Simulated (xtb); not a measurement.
# GFN2-xTB run of BSiH2ClO2 (SMILES O[SiH]1OB1Cl)

Wanted: a geometry optimisation of BSiH2ClO2. 

The results are computed with xtb 6.7.1.

2 further runs of the same task are left out: 2 set aside as unsound or not needed.

### 1 Starting point

BSiH2ClO2 has 7 atoms, charge 0, and is taken as a singlet. SMILES: `O[SiH]1OB1Cl`. All atoms were displaced at random from a relaxed shape. The run starts from this shape.

Bond lengths: O1–Si2 1.680 Å, Si2–O3 1.748 Å, Si2–B4 1.712 Å, O3–B4 1.342 Å, B4–Cl5 1.733 Å, O1–H6 0.968 Å, Si2–H7 1.477 Å. Some angles: O1–Si2–O3 110.9°, O1–Si2–B4 123.7°, O3–Si2–B4 45.6°, Si2–O3–B4 65.8°, Si2–B4–O3 68.6°, Si2–B4–Cl5 158.4°, O3–B4–Cl5 132.5°, O1–Si2–H7 102.1°, O3–Si2–H7 104.1°, B4–Si2–H7 130.5°.

### 2 A structure relaxation at GFN2-xTB

File input.inp:

```
$chrg 0
$spin 0
$opt
   hessian=old
$end
```

File coord:

```
$coord
     -0.776148313906      2.360211237874      2.099126676496  o
     -1.056356903666      0.382253800489     -0.368288724428  si
      0.680112432253     -2.383039129459      0.134831958992  o
      1.460909472426     -1.010077510874     -1.848605684154  b
      3.993047993118     -1.326833403883     -3.902038782956  cl
     -0.980163146321      1.884113638036      3.854417684615  h
     -3.716108629554     -0.436545632050     -0.160267672630  h
$end
```

Launch:

```
$ xtb coord --opt tight --gfn2 -I input.inp > coord.out 2> xtb.err
```

The program printed:

```text
* xtb version 6.7.1
[...]
          :  # basis functions                  34          :
[...]
          :  # electrons                        28          :
[...]
          :  Hamiltonian                  GFN2-xTB          :
[...]
          :  net charge                          0          :
          :  unpaired electrons                  0          :
[...]
   *** convergence criteria satisfied after 15 iterations ***
[...]
   *** GEOMETRY OPTIMIZATION CONVERGED AFTER 13 ITERATIONS ***
[...]
   *** convergence criteria satisfied after 3 iterations ***
[...]
         ::                     SUMMARY                     ::
         :::::::::::::::::::::::::::::::::::::::::::::::::::::
         :: total energy             -16.763578644509 Eh    ::
         :: gradient norm              0.000279148869 Eh/a0 ::
         :: HOMO-LUMO gap              3.708485999868 eV    ::
         ::.................................................::
         :: SCC energy               -16.849367833209 Eh    ::
         :: -> isotropic ES            0.095978243783 Eh    ::
         :: -> anisotropic ES         -0.009196543463 Eh    ::
         :: -> anisotropic XC         -0.007954602047 Eh    ::
         :: -> dispersion             -0.004018338813 Eh    ::
         :: repulsion energy           0.085789188700 Eh    ::
         :: add. restraining           0.000000000000 Eh    ::
         :: total charge              -0.000000000000 e     ::
         :::::::::::::::::::::::::::::::::::::::::::::::::::::
[...]
        14        2.0000           -0.3718634             -10.1189 (HOMO)
        15                         -0.2355790              -6.4104 (LUMO)
[...]
     #   Z          covCN         q      C6AA      α(0)
     1   8 o        1.575    -0.453    21.952     6.322
     2  14 si       3.384     0.505   108.308    20.573
     3   8 o        1.530    -0.501    23.014     6.471
     4   5 b        2.562     0.391    16.657     6.986
     5  17 cl       0.826    -0.225   106.186    15.764
     6   1 h        0.808     0.328     0.642     1.258
     7   1 h        0.921    -0.044     3.948     3.107
[...]
     #   Z sym  total        # sym  WBO       # sym  WBO       # sym  WBO
 ---------------------------------------------------------------------------
     1   8 o    2.216 --     2 si   1.245     6 h    0.860
     2  14 si   3.591 --     1 o    1.245     7 h    0.867     4 b    0.755
                             3 o    0.651
     3   8 o    2.235 --     4 b    1.469     2 si   0.651
     4   5 b    3.421 --     3 o    1.469     5 cl   1.087     2 si   0.755
     5  17 cl   1.207 --     4 b    1.087
     6   1 h    0.892 --     1 o    0.860
     7   1 h    0.998 --     2 si   0.867
 ---------------------------------------------------------------------------
[...]
molecular dipole:
                 x           y           z       tot (Debye)
 q only:       -1.040       0.894       0.231
   full:       -0.673       0.349       0.461       2.254
molecular quadrupole (traceless):
[...]
          | TOTAL ENERGY              -16.763578644509 Eh   |
          | GRADIENT NORM               0.000279148869 Eh/α |
          | HOMO-LUMO GAP               3.708485999868 eV   |
           -------------------------------------------------
[...]
```

Standard error:

```text
normal termination of xtb
```

Wall time 0.23 s (1 thread of Intel Xeon at 2.50GHz (Skylake/Cascade Lake), shared host).

Step by step:

| step | energy from the first frame kept (eV) |
| --- | --- |
| 0 | 0.0000 |
| 1 | -0.5727 |
| 2 | -0.6421 |
| 3 | -0.6624 |
| 4 | -0.6651 |
| 5 | -0.6679 |
| 6 | -0.6697 |
| 7 | -0.6715 |
| 8 | -0.6726 |
| 9 | -0.6730 |
| 10 | -0.6731 |
| 11 | -0.6732 |
| 12 | -0.6732 |

After the run. Bond lengths: O1–Si2 1.618 Å, Si2–O3 1.861 Å, Si2–B4 1.894 Å, O3–B4 1.312 Å, B4–Cl5 1.692 Å, O1–H6 0.958 Å, Si2–H7 1.453 Å. Some angles: O1–Si2–O3 106.6°, O1–Si2–B4 118.1°, O3–Si2–B4 40.9°, Si2–O3–B4 70.9°, Si2–B4–O3 68.2°, Si2–B4–Cl5 157.6°, O3–B4–Cl5 134.1°, O1–Si2–H7 111.3°, O3–Si2–H7 98.7°, B4–Si2–H7 122.3°.

### 3 What came out

At GFN2-xTB:

```
                      quantity          value
       total energy at the end   -16.76358 Eh
                 dipole moment         2.25 D
                   HOMO energy      -10.12 eV
                   LUMO energy       -6.41 eV
                 HOMO–LUMO gap        3.71 eV
             dispersion energy  -10.55 kJ/mol
mean polarisability (D4 model)     60.5 bohr³
```

What this shows: At the final geometry: Bond lengths: O1–Si2 1.618 Å, Si2–O3 1.861 Å, Si2–B4 1.894 Å, O3–B4 1.312 Å, B4–Cl5 1.692 Å, O1–H6 0.958 Å, Si2–H7 1.453 Å. Some angles: O1–Si2–O3 106.6°, O1–Si2–B4 118.1°, O3–Si2–B4 40.9°, Si2–O3–B4 70.9°, Si2–B4–O3 68.2°, Si2–B4–Cl5 157.6°, O3–B4–Cl5 134.1°, O1–Si2–H7 111.3°, O3–Si2–H7 98.7°, B4–Si2–H7 122.3°. The optimisation took 13 steps and changed the energy by -0.673 eV. Mulliken charges run from -0.50 on O3 to +0.50 on Si2.
